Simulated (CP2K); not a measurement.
# PM6 run of C5H8O2 (delta-valerolactone)

What is the vertical ionisation energy of C5H8O2 (delta-valerolactone) at PM6? 

The results are computed with CP2K 2026.2.

3 further runs of the same task are left out: 2 that didn't finish, 1 set aside as unsound or not needed.

### 1 Starting point

The species is C5H8O2 (15 atoms), meant as a singlet with charge 0. SMILES: `O=C1CCCCO1`. The coordinates come from a GFN2-xTB relaxation. This is one conformer, not always the lowest.

Bond lengths: O1–C2 1.202 Å, C2–C3 1.519 Å, C3–C4 1.524 Å, C4–C5 1.524 Å, C5–C6 1.521 Å, C2–O7 1.337 Å, C6–O7 1.422 Å, C3–H8 1.091 Å, C3–H9 1.095 Å, C4–H10 1.091 Å, C4–H11 1.092 Å, C5–H12 1.092 Å, C5–H13 1.090 Å, C6–H14 1.094 Å, C6–H15 1.098 Å. Some angles: O1–C2–C3 121.5°, O1–C2–O7 118.7°, C3–C2–O7 119.7°, C2–C3–C4 114.6°, C3–C4–C5 108.2°, C4–C5–C6 107.8°, C5–C6–O7 113.9°, C2–O7–C6 123.1°, C2–C3–H8 107.4°, C2–C3–H9 105.5°.

### 2 Energy and forces at PM6

molecule.xyz

```xyz
15

O     -1.644350    -2.065430     1.085610
C     -1.018220    -1.155650     0.611050
C      0.500790    -1.137860     0.637660
C      1.141090    -0.132320    -0.311230
C      0.390960     1.187370    -0.181620
C     -1.051150     0.946650    -0.599130
O     -1.684840    -0.112790     0.105980
H      0.842870    -2.155100     0.443190
H      0.773070    -0.900590     1.670870
H      2.197230    -0.008400    -0.067420
H      1.073910    -0.490930    -1.340890
H      0.426990     1.535490     0.852480
H      0.822660     1.956870    -0.821290
H     -1.676020     1.825200    -0.415640
H     -1.094990     0.707490    -1.669610
```

qs.inp

```
&FORCE_EVAL
   METHOD QUICKSTEP
   &DFT
      &QS
         METHOD PM6
         EPS_DEFAULT 1.0E-10
         &SE
            &COULOMB
               CUTOFF [angstrom] 50
               RC_RANGE [angstrom] 0
            &END COULOMB
            &EXCHANGE
               CUTOFF [angstrom] 50
               RC_RANGE [angstrom] 0
            &END EXCHANGE
         &END SE
      &END QS
      &POISSON
         PERIODIC NONE
         POISSON_SOLVER ANALYTIC
      &END POISSON
      &SCF
         SCF_GUESS ATOMIC
         EPS_SCF 1.0E-07
         MAX_SCF 30
         &OT
            MINIMIZER DIIS
            PRECONDITIONER FULL_SINGLE_INVERSE
         &END OT
         &OUTER_SCF
            EPS_SCF 1.0E-07
            MAX_SCF 10
         &END OUTER_SCF
      &END SCF
      &PRINT
         &MOMENTS
            PERIODIC F
            REFERENCE COM
            MAX_MOMENT 1
         &END MOMENTS
         &MO_CUBES
            NLUMO 3
            NHOMO -1
            WRITE_CUBE F
         &END MO_CUBES
         &HIRSHFELD OFF
         &END HIRSHFELD
      &END PRINT
   &END DFT
   &SUBSYS
      &CELL
         ABC 15.9 16.1 15.3
         PERIODIC NONE
      &END CELL
      &TOPOLOGY
         COORD_FILE_NAME molecule.xyz
         COORD_FILE_FORMAT XYZ
         &CENTER_COORDINATES
         &END CENTER_COORDINATES
      &END TOPOLOGY
   &END SUBSYS
   &PRINT
      &FORCES ON
      &END FORCES
   &END PRINT
&END FORCE_EVAL

&GLOBAL
   PROJECT qs
   RUN_TYPE ENERGY_FORCE
   PRINT_LEVEL MEDIUM
&END GLOBAL
```

The run is started by

```bash
$ OMP_NUM_THREADS=1 cp2k.psmp qs.inp > qs.out
```

Standard output:

```text
CP2K| version string:                                       CP2K version 2026.2
[...]
 GLOBAL| Method name                                                        CP2K
[...]
 GLOBAL| Run type                                                   ENERGY_FORCE
[...]
                             - Atoms:                                         15
[...]
                             - Spherical basis functions:                     36
[...]
 Number of electrons:                                                         40
[...]
     1 OT DIIS     0.80E-01    0.0     0.26598816       -38.4980184562 -3.85E+01
[...]
    22 OT DIIS     0.80E-01    0.0     0.00000008       -47.9411554440 -1.12E-12
  *** SCF run converged in    22 steps ***
  Core-core repulsion energy [eV]:                           4117.81876247891887
  Core Hamiltonian energy [eV]:                             -2131.22193799889737
  Two-electron integral energy [eV]:                        -6582.28401558466794
  Electronic energy [eV]:                                   -5422.36394579123134
  Total energy [eV]:                                        -1304.54518331231202
  Atomic reference energy [eV]:                              1300.53075193180166
  Heat of formation [kcal/mol]:                               -92.57499420283575
[...]
 SE_DIPOLE| Moment [Debye]         -3.72515429      -3.17396045       1.76290068
 SE_DIPOLE| Derivative [a.u.]       0.00000000       0.00000000       0.00000000
 *** WARNING in qs_scf_post_se.F:140 :: Printing of MO cube files not ***
 *** implemented for Semi-Empirical method.                           ***
 ENERGY| Total FORCE_EVAL ( QS ) energy [hartree]            -47.941155443956163
 FORCES| Atomic forces [hartree/bohr]
 FORCES|   Atom     x               y               z               |f|
 FORCES|      1 -1.43327131E-02 -7.03967494E-03  3.60107139E-03   1.63692212E-02
 FORCES|      2  3.12601809E-02 -1.57515376E-02  6.17632339E-03   3.55451377E-02
 FORCES|      3 -7.77889013E-03  3.46221973E-03 -2.61751047E-03   8.90783129E-03
 FORCES|      4 -3.57751585E-03 -1.83583743E-03  3.76128082E-03   5.50601054E-03
 FORCES|      5 -2.42010750E-03 -2.92504547E-03 -5.43528940E-04   3.83513168E-03
 FORCES|      6  9.57954298E-03  1.43574947E-02 -1.17101622E-02   2.08574494E-02
 FORCES|      7 -3.05684861E-02  1.03081623E-02 -2.39922908E-03   3.23488307E-02
 FORCES|      8  5.61897164E-03 -8.72966294E-03 -1.33031593E-03   1.04665944E-02
 FORCES|      9  5.15397286E-03 -2.73124042E-04  9.70608271E-03   1.09930012E-02
 FORCES|     10  8.38198151E-03  4.75747711E-04  2.71898366E-04   8.39987373E-03
 FORCES|     11  2.81285152E-03 -3.87323148E-03 -8.32172464E-03   9.60026858E-03
 FORCES|     12  2.05268305E-03  5.96002232E-03  7.64114028E-03   9.90567507E-03
 FORCES|     13  5.56024642E-03  7.31258266E-03 -2.78399606E-03   9.59900200E-03
[...]
```

It took 1.1 s on 1 thread of Arm Neoverse N1, shared host; peak memory 0.14 GiB.

### 3 The doublet cation, same level

molecule.xyz is that of step 2.

mol.inp

```
&GLOBAL
    PROJECT_NAME mol
    RUN_TYPE ENERGY_FORCE
    PRINT_LEVEL MEDIUM
&END

&FORCE_EVAL
    METHOD QUICKSTEP
    &DFT
        CHARGE 1
        MULTIPLICITY 2
        UKS T
        &QS
            METHOD PM6
            EPS_DEFAULT 1.0E-10
            &SE
                &COULOMB
                    CUTOFF [angstrom] 50
                    RC_RANGE [angstrom] 0
                &END
                &EXCHANGE
                    CUTOFF [angstrom] 50
                    RC_RANGE [angstrom] 0
                &END
            &END
        &END
        &POISSON
            PERIODIC NONE
            POISSON_SOLVER ANALYTIC
        &END
        &SCF
            SCF_GUESS ATOMIC
            EPS_SCF 1.0E-07
            MAX_SCF 40
            &OT ON
                MINIMIZER CG
                PRECONDITIONER FULL_SINGLE_INVERSE
            &END
            &OUTER_SCF
                EPS_SCF 1.0E-07
                MAX_SCF 10
            &END
        &END
        ! extra output
        &PRINT
            &MOMENTS
                PERIODIC F
                REFERENCE COM
                MAX_MOMENT 1
            &END
            &MO_CUBES
                NLUMO 3
                NHOMO -1
                WRITE_CUBE F
            &END
            &HIRSHFELD OFF
            &END
        &END
    &END
    &SUBSYS
        ! vacuum box
        &CELL
            ABC [angstrom] 15.9 16.1 15.3
            PERIODIC NONE
        &END
        &TOPOLOGY
            COORD_FILE_NAME molecule.xyz
            COORD_FILE_FORMAT XYZ
            &CENTER_COORDINATES
            &END
        &END
    &END
    &PRINT
        &FORCES ON
        &END
    &END
&END
```

The run is started by

```bash
$ OMP_NUM_THREADS=1 cp2k.psmp mol.inp > mol.out
```

Standard output (excerpt; [...] marks lines left out):

```text
CP2K| version string:                                       CP2K version 2026.2
[...]
 GLOBAL| Method name                                                        CP2K
[...]
 GLOBAL| Run type                                                   ENERGY_FORCE
[...]
                             - Atoms:                                         15
[...]
                             - Spherical basis functions:                     36
[...]
 Number of electrons:                                                         20
[...]
     1 OT CG       0.80E-01    0.0     0.13171926       -38.1775411027 -3.82E+01
[...]
    37 OT CG       0.63E+00    0.0     0.00000007       -47.5749729827 -6.55E-12
  *** SCF run converged in    37 steps ***
  Core-core repulsion energy [eV]:                           4117.81876247891887
  Core Hamiltonian energy [eV]:                             -2076.79759989174727
  Two-electron integral energy [eV]:                        -6671.20402876695789
  Electronic energy [eV]:                                   -5412.39961427522576
  Total energy [eV]:                                        -1294.58085179630734
  Atomic reference energy [eV]:                              1300.53075193180166
  Heat of formation [kcal/mol]:                               137.20796754054734
[...]
 SE_DIPOLE| Moment [Debye]         -1.29251192       0.34427204      -0.10855893
 SE_DIPOLE| Derivative [a.u.]       0.00000000       0.00000000       0.00000000
 *** WARNING in qs_scf_post_se.F:140 :: Printing of MO cube files not ***
 *** implemented for Semi-Empirical method.                           ***
 ENERGY| Total FORCE_EVAL ( QS ) energy [hartree]            -47.574972982656746
[...]
```

Run time: 3 s. Hardware: 1 thread of Arm Neoverse N1, shared host; peak memory 0.14 GiB.

### 4 Outcome

Level: PM6.

| quantity | value |
| --- | --- |
| singlet C5H8O2: total energy | -47.94116 Eh |
| singlet C5H8O2: dipole moment | 5.20 D |
| singlet C5H8O2: heat of formation at this unrelaxed shape | -92.6 kcal/mol |
| singlet C5H8O2: largest force on an atom | 1.828 eV/Å |
| doublet cation: total energy | -47.57497 Eh |
| doublet cation: heat of formation at this unrelaxed shape | 137.2 kcal/mol |
| doublet cation: largest force on an atom | 3.567 eV/Å |
| vertical ionisation energy (to the doublet cation) | 9.964 eV |

The vertical ionisation energy comes to 9.96 eV (230 kcal/mol). The largest force (singlet C5H8O2) is 1.83 eV/Å: the shape isn't a stationary point for this species at this level.
